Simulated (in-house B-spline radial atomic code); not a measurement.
# Ts⁷⁶⁺: excited configurations

Aim: the energies of several excited configurations of Ts⁷⁶⁺ above a reference configuration, each from its own self-consistent run.

Program: in-house B-spline radial atomic code version 1. Level of theory: Dirac-Hartree-Fock, average of configuration, Fermi nucleus, basis-set limit. These are calculated values, not measurements, unless marked.

## Step 1: What is computed

- element: tennessine (Z = 117)
- charge: +76
- electrons: 41
- configuration: [Kr] 4d5
- Hamiltonian: Dirac-Coulomb
- nucleus: Fermi, rms radius 6.129 fm

Outer shells as boxes (Hund's rule):

[Kr] 4d5
```
[Kr] core
4d [↑ ][↑ ][↑ ][↑ ][↑ ]
```

The boxes draw the filling by Hund's rule, which heavy ions in jj coupling don't follow; these runs average over all states of the configuration.

The configuration is taken from the isoelectronic series, and need not be the lowest at this charge.

The run's settings:

```ini
Z = 117
electrons = 41.0
configuration = [Kr] 4d5
hamiltonian = dirac
method = hf
spin_polarised = False
nucleus = fermi
rms_radius = 6.128898200322215
mass_number = 294
atomic_mass = 294.21084
speed_of_light = 137.035999084
```

The reference is known from an earlier run: -48114.811308 hartree in all. Up to eight levels, counted from the top:

```csv
orbital,occupation,energy (eV),<r> (bohr)
3p3/2,4,-13265.2,0.1136
3d3/2,4,-12471.6,0.09670
3d5/2,6,-11901.0,0.1031
4s1/2,2,-8056.80,0.1992
4p1/2,2,-7804.58,0.1933
4p3/2,4,-6603.46,0.2288
4d3/2,2,-6243.82,0.2162
4d5/2,3,-6044.68,0.2248
```

## Step 2: [Ar] 3d10 4s2 4p5 4d5 8f1

The settings differ from step 1 so:

```diff
@@ -2,3 +2,3 @@
 electrons = 41.0
-configuration = [Kr] 4d5
+configuration = [Ar] 3d10 4s2 4p5 4d5 8f1
 hamiltonian = dirac
```

Results of the run (chosen fields of its result record, rounded):

```text
{
  "status": "converged",
  "iterations": 8,
  "energy [hartree]": {"total": -47906.0989113, "kinetic": 74740.6790957, "nuclear": -129544.456299, "coulomb": 7410.29561288, "exact_exchange": -512.617321192},
  "breit [hartree]": {"gaunt": 100.3306, "retardation": -9.617477, "frequency_dependence": -3.058794},
  "qed [hartree]": {"uehling": -43.54554, "wichmann_kroll": 2.804637},
  "recoil [hartree]": 0.04259943,
  "orbitals [hartree, bohr; first row names the columns]": [
    ["name", "occ", "eps", "<r>"],
    ["1s1/2", 2.0, -8179.6267, 0.0089865],
    ["2s1/2", 2.0, -1859.3647, 0.036762],
    ["2p1/2", 2.0, -1821.9918, 0.028038],
    ["2p3/2", 4.0, -1305.315, 0.042319],
    ["3s1/2", 2.0, -639.78213, 0.097371],
    ["3p1/2", 2.0, -621.16834, 0.089485],
    ["3p3/2", 4.0, -491.02738, 0.11365],
    ["3d3/2", 4.0, -462.03835, 0.096591],
    ["3d5/2", 6.0, -441.01938, 0.10294],
    ["4s1/2", 2.0, -298.67657, 0.19876],
    ["4p1/2", 1.6667, -289.69508, 0.19276],
    ["4p3/2", 3.3333, -245.32566, 0.22798],
    ["4d3/2", 2.0, -232.09766, 0.21543],
    ["4d5/2", 3.0, -224.72192, 0.22396],
    ["8f5/2", 0.42857, -48.774956, 1.105],
    ["8f7/2", 0.57143, -48.507972, 1.1117]
  ],
  "sum_r [bohr^k]": {"-1": 1108.643, "1": 5.839514, "2": 2.25653},
  "energy_minus_base [hartree]": 208.712397
}
```

Wall time 0.52 s (1 thread, shared host).

energy_minus_base is the energy less that of the reference run.

## Step 3: Configuration [Kr] 4d4 5p1

The settings differ from step 2 so:

```diff
@@ -2,3 +2,3 @@
 electrons = 41.0
-configuration = [Ar] 3d10 4s2 4p5 4d5 8f1
+configuration = [Kr] 4d4 5p1
 hamiltonian = dirac
```

From the record:

```text
{
  "status": "converged",
  "iterations": 8,
  "energy [hartree]": {"total": -48041.5581633, "kinetic": 74976.9605165, "nuclear": -129998.266267, "coulomb": 7496.9063369, "exact_exchange": -517.158749424},
  "breit [hartree]": {"gaunt": 100.8703, "retardation": -9.686733, "frequency_dependence": -3.097009},
  "qed [hartree]": {"uehling": -43.5912, "wichmann_kroll": 2.808369},
  "recoil [hartree]": 0.04250369,
  "orbitals [hartree, bohr; first row names the columns]": [
    ["name", "occ", "eps", "<r>"],
    ["1s1/2", 2.0, -8176.2464, 0.0089871],
    ["2s1/2", 2.0, -1856.8957, 0.036768],
    ["2p1/2", 2.0, -1819.3846, 0.028042],
    ["2p3/2", 4.0, -1302.9659, 0.042323],
    ["3s1/2", 2.0, -637.77794, 0.097388],
    ["3p1/2", 2.0, -619.16832, 0.089442],
    ["3p3/2", 4.0, -489.09743, 0.11356],
    ["3d3/2", 4.0, -459.98914, 0.096637],
    ["3d5/2", 6.0, -438.98885, 0.10298],
    ["4s1/2", 2.0, -297.1771, 0.19891],
    ["4p1/2", 2.0, -287.90296, 0.19295],
    ["4p3/2", 4.0, -243.58015, 0.22839],
    ["4d3/2", 1.6, -230.53189, 0.21568],
    ["4d5/2", 2.4, -223.17436, 0.22427],
    ["5p1/2", 0.33333, -164.6618, 0.33948],
    ["5p3/2", 0.66667, -145.32601, 0.3866]
  ],
  "sum_r [bohr^k]": {"-1": 1112.523, "1": 5.100756, "2": 1.025062},
  "energy_minus_base [hartree]": 73.253145
}
```

Run time: 0.37 s. Hardware: 1 thread, shared host.

## Step 4: Configuration [Ar] 3d10 4s2 4p5 4d5 8g1

The settings differ from step 3 so:

```diff
@@ -2,3 +2,3 @@
 electrons = 41.0
-configuration = [Kr] 4d4 5p1
+configuration = [Ar] 3d10 4s2 4p5 4d5 8g1
 hamiltonian = dirac
```

From the record:

```text
{
  "status": "converged",
  "iterations": 8,
  "energy [hartree]": {"total": -47904.8213398, "kinetic": 74739.2455088, "nuclear": -129541.799002, "coulomb": 7410.27270801, "exact_exchange": -512.540554901},
  "breit [hartree]": {"gaunt": 100.3204, "retardation": -9.614805, "frequency_dependence": -3.05888},
  "qed [hartree]": {"uehling": -43.54576, "wichmann_kroll": 2.804651},
  "recoil [hartree]": 0.04261979,
  "orbitals [hartree, bohr; first row names the columns]": [
    ["name", "occ", "eps", "<r>"],
    ["1s1/2", 2.0, -8179.6511, 0.0089865],
    ["2s1/2", 2.0, -1859.3907, 0.036762],
    ["2p1/2", 2.0, -1822.0177, 0.028038],
    ["2p3/2", 4.0, -1305.3403, 0.042318],
    ["3s1/2", 2.0, -639.78487, 0.097368],
    ["3p1/2", 2.0, -621.17456, 0.089482],
    ["3p3/2", 4.0, -491.02164, 0.11365],
    ["3d3/2", 4.0, -462.04098, 0.096586],
    ["3d5/2", 6.0, -441.01923, 0.10294],
    ["4s1/2", 2.0, -298.6509, 0.19876],
    ["4p1/2", 1.6667, -289.6705, 0.19275],
    ["4p3/2", 3.3333, -245.29856, 0.22798],
    ["4d3/2", 2.0, -232.07211, 0.21542],
    ["4d5/2", 3.0, -224.6959, 0.22396],
    ["8g7/2", 0.44444, -47.412881, 1.0854],
    ["8g9/2", 0.55556, -47.290215, 1.0888]
  ],
  "sum_r [bohr^k]": {"-1": 1108.621, "1": 5.817786, "2": 2.208293},
  "energy_minus_base [hartree]": 209.989969
}
```

Wall time 0.57 s (1 thread, shared host).

Radial density 4πr²n(r) and radial functions P(r) = rR(r):

```csv
r (bohr),4πr²n,4p3/2,4d5/2,8g9/2
0.00116,112.8,0.0233,0.0002,0.0000
0.00178,155.7,0.0486,0.0006,0.0000
0.00273,197.8,0.0994,0.0021,0.0000
0.00417,223.5,0.1956,0.0066,0.0000
0.00639,218.2,0.3682,0.0207,0.0000
0.00979,190.2,0.6400,0.0620,0.0000
0.0150,186.6,0.9739,0.1737,0.0001
0.0229,226.6,1.1605,0.4340,0.0007
0.0351,223.6,0.7618,0.9254,0.0042
0.0538,189.8,-0.4985,1.4920,0.0233
0.0824,223.8,-1.5771,1.3705,0.1071
0.126,133.1,-0.3391,-0.3024,0.3618
0.193,87.70,2.1867,-2.2649,0.7056
0.296,34.04,1.8781,-1.7956,0.1855
0.453,1.627,0.3404,-0.3613,-0.7633
0.693,0.7447,0.0086,-0.0116,0.8583
1.06,0.7714,0.0000,0.0000,-0.8703
1.63,0.3048,0.0000,0.0000,-0.5557
2.49,5.091e-05,0.0000,0.0000,-0.0072
3.81,2.005e-10,0.0000,0.0000,0.0000
```

Clear maxima of the radial density (full grid of the record): 0.0052, 0.028, 0.082, 0.69, 1.3 bohr.

X-ray form factor of the spherical density:

```csv
sinθ/λ (1/Å),f (electrons)
0,41.000
0.1,40.841
0.2,40.407
0.3,39.803
0.4,39.136
0.6,37.805
0.8,36.310
1,34.442
1.4,30.232
1.8,26.077
2.5,20.077
4,13.095
6,8.068
```

## Step 5: Run with [Ar] 3d10 4s2 4p5 4d5 5f1

The settings differ from step 4 so:

```diff
@@ -2,3 +2,3 @@
 electrons = 41.0
-configuration = [Ar] 3d10 4s2 4p5 4d5 8g1
+configuration = [Ar] 3d10 4s2 4p5 4d5 5f1
 hamiltonian = dirac
```

From the record:

```text
{
  "status": "converged",
  "iterations": 8,
  "energy [hartree]": {"total": -47985.5049884, "kinetic": 74819.6168114, "nuclear": -129778.576275, "coulomb": 7486.7427066, "exact_exchange": -513.28823129},
  "breit [hartree]": {"gaunt": 100.3726, "retardation": -9.628138, "frequency_dependence": -3.057879},
  "qed [hartree]": {"uehling": -43.5437, "wichmann_kroll": 2.804519},
  "recoil [hartree]": 0.04262553,
  "orbitals [hartree, bohr; first row names the columns]": [
    ["name", "occ", "eps", "<r>"],
    ["1s1/2", 2.0, -8177.6112, 0.0089865],
    ["2s1/2", 2.0, -1857.327, 0.036762],
    ["2p1/2", 2.0, -1819.9597, 0.028038],
    ["2p3/2", 4.0, -1303.2754, 0.042319],
    ["3s1/2", 2.0, -637.80003, 0.097386],
    ["3p1/2", 2.0, -619.1759, 0.089499],
    ["3p3/2", 4.0, -489.08935, 0.11368],
    ["3d3/2", 4.0, -460.06638, 0.096619],
    ["3d5/2", 6.0, -439.05872, 0.10297],
    ["4s1/2", 2.0, -296.95559, 0.19891],
    ["4p1/2", 1.6667, -287.96074, 0.19291],
    ["4p3/2", 3.3333, -243.68481, 0.22824],
    ["4d3/2", 2.0, -230.42477, 0.21571],
    ["4d5/2", 3.0, -223.07079, 0.22428],
    ["5f5/2", 0.42857, -128.67133, 0.36952],
    ["5f7/2", 0.57143, -127.55936, 0.37377]
  ],
  "sum_r [bohr^k]": {"-1": 1110.644, "1": 5.106022, "2": 1.029418},
  "energy_minus_base [hartree]": 129.30632
}
```

Run time: 0.48 s. Hardware: 1 thread, shared host.

## Step 6: Run with [Ar] 3d10 4s2 4p5 4d5 7p1

The settings differ from step 5 so:

```diff
@@ -2,3 +2,3 @@
 electrons = 41.0
-configuration = [Ar] 3d10 4s2 4p5 4d5 5f1
+configuration = [Ar] 3d10 4s2 4p5 4d5 7p1
 hamiltonian = dirac
```

From the record:

```text
{
  "status": "converged",
  "iterations": 8,
  "energy [hartree]": {"total": -47929.2117179, "kinetic": 74774.5356003, "nuclear": -129617.862932, "coulomb": 7426.88437535, "exact_exchange": -512.768761668},
  "breit [hartree]": {"gaunt": 100.3998, "retardation": -9.627232, "frequency_dependence": -3.063137},
  "qed [hartree]": {"uehling": -43.54971, "wichmann_kroll": 2.804982},
  "recoil [hartree]": 0.04260265,
  "orbitals [hartree, bohr; first row names the columns]": [
    ["name", "occ", "eps", "<r>"],
    ["1s1/2", 2.0, -8179.0462, 0.0089866],
    ["2s1/2", 2.0, -1858.8872, 0.036763],
    ["2p1/2", 2.0, -1821.4944, 0.028039],
    ["2p3/2", 4.0, -1304.8547, 0.04232],
    ["3s1/2", 2.0, -639.38341, 0.097374],
    ["3p1/2", 2.0, -620.7655, 0.089488],
    ["3p3/2", 4.0, -490.63722, 0.11366],
    ["3d3/2", 4.0, -461.63657, 0.096597],
    ["3d5/2", 6.0, -440.62198, 0.10295],
    ["4s1/2", 2.0, -298.31374, 0.19877],
    ["4p1/2", 1.6667, -289.33171, 0.19277],
    ["4p3/2", 3.3333, -244.96966, 0.228],
    ["4d3/2", 2.0, -231.73378, 0.21545],
    ["4d5/2", 3.0, -224.36036, 0.22399],
    ["7p1/2", 0.33333, -75.862704, 0.74911],
    ["7p3/2", 0.66667, -69.671848, 0.81682]
  ],
  "sum_r [bohr^k]": {"-1": 1109.271, "1": 5.52521, "2": 1.577298},
  "energy_minus_base [hartree]": 185.59959
}
```

Run time: 0.42 s. Hardware: 1 thread, shared host.

## Step 7: The excitation energies

| net move | configuration | energy above the reference (eV) | largest <r> (bohr) |
| --- | --- | --- | --- |
| 4d → 5p | [Kr] 4d4 5p1 | 1993.32 | 0.387 |
| 4p → 5f | [Ar] 3d10 4s2 4p5 4d5 5f1 | 3518.60 | 0.374 |
| 4p → 7p | [Ar] 3d10 4s2 4p5 4d5 7p1 | 5050.42 | 0.817 |
| 4p → 8f | [Ar] 3d10 4s2 4p5 4d5 8f1 | 5679.35 | 1.11 |
| 4p → 8g | [Ar] 3d10 4s2 4p5 4d5 8g1 | 5714.12 | 1.09 |

Quantum defects of the promoted electron, δ = n − ζ/√(−2ε) with ζ = 77 and ε its orbital energy in hartree:

| promotion | δ |
| --- | --- |
| 4d → 5p | 0.580 |
| 4p → 5f | 0.188 |
| 4p → 7p | 0.572 |
| 4p → 8f | 0.192 |
| 4p → 8g | 0.087 |

What this shows: The energies run from 1993.32 eV (4d → 5p) to 5714.12 eV (4p → 8g). Of those tabulated, the defect is largest for 5p (0.58) and least for 8g (0.09); at this charge much of the defect is relativistic. Two partly filled shells share a symmetry and can mix in the average, which may lower the energy, for: 4p → 7p. These are averages over configurations, without correlation, not spectroscopic levels.
